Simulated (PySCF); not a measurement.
# C6H7F: a tour of settings, part 2 of 2

PySCF 2.14.0. Atoms count from 0. The steps go on from the part before.

## Step 5: Shielding tensors: B3LYP/pcSseg-1

The job: settings as JSON, then the geometry in Å.

```
{"job": {"kind": "nmr", "xc": "B3LYP", "basis": "pcSseg-1", "pop": false, "scf": {"guess": "atom"}}, "charge": 0, "multiplicity": 1}
C      2.407382     0.682178     0.022329
C      1.203367     0.510548    -0.496738
C      0.204177    -0.440870     0.017612
F      0.641315    -1.174977     1.098062
C     -0.741871    -1.173819    -0.927781
C     -1.239255    -0.132652    -0.026125
C     -2.231272     0.571112     0.452633
H      2.738676     0.113434     0.874438
H      3.099250     1.396517    -0.387185
H      0.864371     1.081445    -1.350091
H     -0.971403    -2.202403    -0.687240
H     -0.656559    -0.976511    -1.986965
H     -2.080595     1.298791     1.233352
H     -3.238259     0.446733     0.086774
```

Method: GIAO B3LYP/pcSseg-1 NMR shielding, non-relativistic, gas phase.

The log of the run:

```text
final grid: 116456 points
cycle   1  E = -332.1999310705  dE =  2.060e+00  |g| = 1.187e+00  |ddm| = 3.714e+00
cycle   2  E = -332.1431737893  dE =  5.676e-02  |g| = 1.241e+00  |ddm| = 2.188e+00
cycle   3  E = -332.5557559707  dE = -4.126e-01  |g| = 1.991e-01  |ddm| = 1.452e+00
cycle   4  E = -332.5632156727  dE = -7.460e-03  |g| = 9.617e-02  |ddm| = 2.375e-01
cycle   5  E = -332.5653689844  dE = -2.153e-03  |g| = 1.800e-02  |ddm| = 7.928e-02
cycle   6  E = -332.5654423488  dE = -7.336e-05  |g| = 5.171e-03  |ddm| = 2.207e-02
cycle   7  E = -332.5654482157  dE = -5.867e-06  |g| = 1.489e-03  |ddm| = 5.637e-03
cycle   8  E = -332.5654487476  dE = -5.319e-07  |g| = 3.562e-04  |ddm| = 1.490e-03
cycle   9  E = -332.5654487780  dE = -3.040e-08  |g| = 6.693e-05  |ddm| = 3.217e-04
cycle  10  E = -332.5654487789  dE = -8.550e-10  |g| = 2.376e-05  |ddm| = 7.020e-05
converged SCF energy = -332.5654487789

GIAO shielding tensors (ppm)
atom      isotropic    diamagn.    paramagn.     s11        s22        s33       span
  0 C       63.372     251.729    -188.356    -52.303     69.914    172.506    224.809
  1 C       37.458     256.751    -219.292    -83.329     59.514    136.189    219.518
  2 C       99.958     237.509    -137.551     48.334     74.167    177.374    129.041
  3 F      377.121     476.028     -98.907    338.649    358.551    434.165     95.516
  4 C      160.053     255.474     -95.421    130.732    155.037    194.390     63.658
  5 C       35.169     265.905    -230.736    -56.373    -16.586    178.467    234.840
  6 C       67.167     255.552    -188.385    -36.326     71.023    166.805    203.132
  7 H       26.029      31.402      -5.373     22.593     24.851     30.643      8.050
  8 H       26.340      28.844      -2.505     23.241     25.870     29.908      6.667
  9 H       26.338      32.250      -5.912     24.567     24.753     29.695      5.128
 10 H       29.904      30.750      -0.846     25.650     27.242     36.820     11.170
 11 H       30.432      31.497      -1.065     25.841     27.718     37.736     11.895
 12 H       25.666      32.137      -6.471     23.191     24.145     29.662      6.471
 13 H       25.949      28.539      -2.589     23.683     24.543     29.622      5.939
```

Run time: 36 s. Hardware: 1 thread of Intel Xeon at 2.50GHz, shared host; peak memory 0.79 GiB.

Key values: δ C5 146.7, C1 144.5, C0 118.5, C6 114.8, H12 6.16, H13 5.88 ppm.

## Step 6: NMR shieldings: BLYP/pcSseg-1

The job: settings as JSON, then the geometry in Å.

```
{"job": {"kind": "nmr", "xc": "BLYP", "basis": "pcSseg-1", "pop": true, "scf": {"max_cycle": 60}}, "charge": 0, "multiplicity": 1}
C      2.648120     0.750396     0.024562
C      1.323704     0.561603    -0.546412
C      0.224595    -0.484957     0.019373
F      0.705446    -1.292475     1.207868
C     -0.816058    -1.291201    -1.020559
C     -1.363181    -0.145917    -0.028738
C     -2.454399     0.628223     0.497896
H      3.012544     0.124777     0.961882
H      3.409175     1.536169    -0.425904
H      0.950808     1.189590    -1.485100
H     -1.068543    -2.422643    -0.755964
H     -0.722215    -1.074162    -2.185662
H     -2.288655     1.428670     1.356687
H     -3.562085     0.491406     0.095451
```

Method: GIAO BLYP/pcSseg-1 NMR shielding, non-relativistic, gas phase.

The log of the run:

```text
final grid: 116456 points
cycle   1  E = -332.2760677924  dE = -1.184e-01  |g| = 6.442e-01  |ddm| = 3.225e+00
cycle   2  E = -331.8380826459  dE =  4.380e-01  |g| = 1.665e+00  |ddm| = 1.763e+00
cycle   3  E = -332.3373235157  dE = -4.992e-01  |g| = 2.657e-01  |ddm| = 1.399e+00
cycle   4  E = -332.3538342264  dE = -1.651e-02  |g| = 1.281e-01  |ddm| = 3.250e-01
cycle   5  E = -332.3575686932  dE = -3.734e-03  |g| = 6.159e-02  |ddm| = 1.298e-01
cycle   6  E = -332.3584789163  dE = -9.102e-04  |g| = 1.070e-02  |ddm| = 4.689e-02
cycle   7  E = -332.3584995405  dE = -2.062e-05  |g| = 6.198e-03  |ddm| = 1.353e-02
cycle   8  E = -332.3585087715  dE = -9.231e-06  |g| = 2.057e-03  |ddm| = 5.423e-03
cycle   9  E = -332.3585097948  dE = -1.023e-06  |g| = 3.348e-04  |ddm| = 1.898e-03
cycle  10  E = -332.3585098106  dE = -1.590e-08  |g| = 2.117e-04  |ddm| = 4.897e-04
cycle  11  E = -332.3585098224  dE = -1.178e-08  |g| = 7.311e-05  |ddm| = 2.409e-04
cycle  12  E = -332.3585098236  dE = -1.206e-09  |g| = 1.180e-05  |ddm| = 7.584e-05
cycle  13  E = -332.3585098236  dE =  1.819e-11  |g| = 1.358e-05  |ddm| = 1.914e-05
converged SCF energy = -332.3585098236

GIAO shielding tensors (ppm)
atom      isotropic    diamagn.    paramagn.     s11        s22        s33       span
  0 C       24.148     251.430    -227.282    -98.696     32.831    138.309    237.005
  1 C       -0.052     255.726    -255.777   -119.896     24.102     95.639    215.535
  2 C       45.740     241.775    -196.035    -17.398     18.998    135.621    153.019
  3 F      268.253     475.391    -207.138    174.669    216.575    413.516    238.847
  4 C      119.377     254.955    -135.578     87.353    113.858    156.921     69.568
  5 C       -6.700     263.870    -270.570    -92.095    -70.056    142.050    234.145
  6 C       31.923     254.516    -222.593    -74.328     38.206    131.891    206.220
  7 H       23.400      28.222      -4.822     20.018     22.659     27.523      7.504
  8 H       23.674      25.533      -1.859     20.646     23.751     26.626      5.980
  9 H       23.694      29.102      -5.407     21.714     22.739     26.631      4.917
 10 H       26.442      27.163      -0.721     23.513     24.832     30.982      7.469
 11 H       26.896      28.090      -1.194     23.696     25.167     31.826      8.130
 12 H       23.170      28.979      -5.809     20.814     22.215     26.481      5.668
 13 H       23.442      25.436      -1.993     21.368     22.643     26.316      4.948
```

Wall time 62 s (1 thread of Intel Xeon at 2.50GHz, shared host); peak memory 0.65 GiB.

All coordinates were scaled by 1.1, so these values belong to a distorted geometry and are kept out of the summary. Its HOMO lies at -5.89 eV, against -7.24 eV in step 2 (PBE0/pcSseg-1), a different level, so the two don't compare directly.

## Step 7: Comparing the runs: NMR shifts

Shifts (ppm) of some atoms, chosen among heavy atoms and hydrogens apart, with basis size and wall time:

| run | C5 | C0 | C6 | C2 | H12 | H8 | F3 | functions | time |
| --- | --- | --- | --- | --- | --- | --- | --- | --- | --- |
| PBE0/pcSseg-1 | 145.0 | 119.4 | 115.9 | 80.3 | 6.29 | 5.63 | -209.9 | 154 | 39 s |
| B3LYP/pcSseg-1 | 146.7 | 118.5 | 114.8 | 82.0 | 6.16 | 5.49 | -211.6 | 154 | 36 s |

## Step 8: What came out

This closing draws on all 2 parts.

| quantity | value |
| --- | --- |
| 13C shifts against TMS (PBE0/pcSseg-1) | 145.0, 143.7, 119.4, 115.9, 80.3, 21.6 ppm |
| 1H shifts against TMS (PBE0/pcSseg-1) | 6.29, 6.01, 5.92, 5.63, 5.57, 1.96, 1.42 ppm |
| 19F shifts against CFCl3 (PBE0/pcSseg-1) | -209.9 ppm |
| lowest singlet (PBE0/def2-SVPD) | 5.38 eV (230 nm), f = 0.010 |
| brightest single state of those computed | state 3, 6.82 eV, f = 0.618 |
| lowest triplet | 4.26 eV |
| largest coupling of the table (PBE0/def2-TZVP) | 1J(C,F) C2–F3, -317.8 Hz |
| range of the shift of C5 | 145.0 to 146.7 ppm |
| property runs in this session | 5, of which 0 failed and 1 gave unsound results |

In words: Single values in the summary come from the first run of each kind that ended normally (PBE0/pcSseg-1; PBE0/def2-SVPD; PBE0/def2-TZVP), which need not be the best level. The lowest singlet, at 5.38 eV, is HOMO→LUMO 0.93 and is weak; of the 6 states computed, the strongest absorption comes from state 3 at 6.82 eV. The lowest triplet lies 1.12 eV below the lowest singlet (triplets in Tamm-Dancoff, singlets in full TDDFT). Of the pairs tabulated at PBE0/def2-TZVP, C2–F3 couples most strongly (-317.8 Hz; Fermi contact -355.4 Hz). Couplings across rotatable bonds belong to this one conformer; where others are populated, the observed values are averages. Across the 2 runs the shift of C5 moves most, between 145.0 (PBE0/pcSseg-1) and 146.7 ppm (B3LYP/pcSseg-1). Couplings from bases without tight functions are rough.
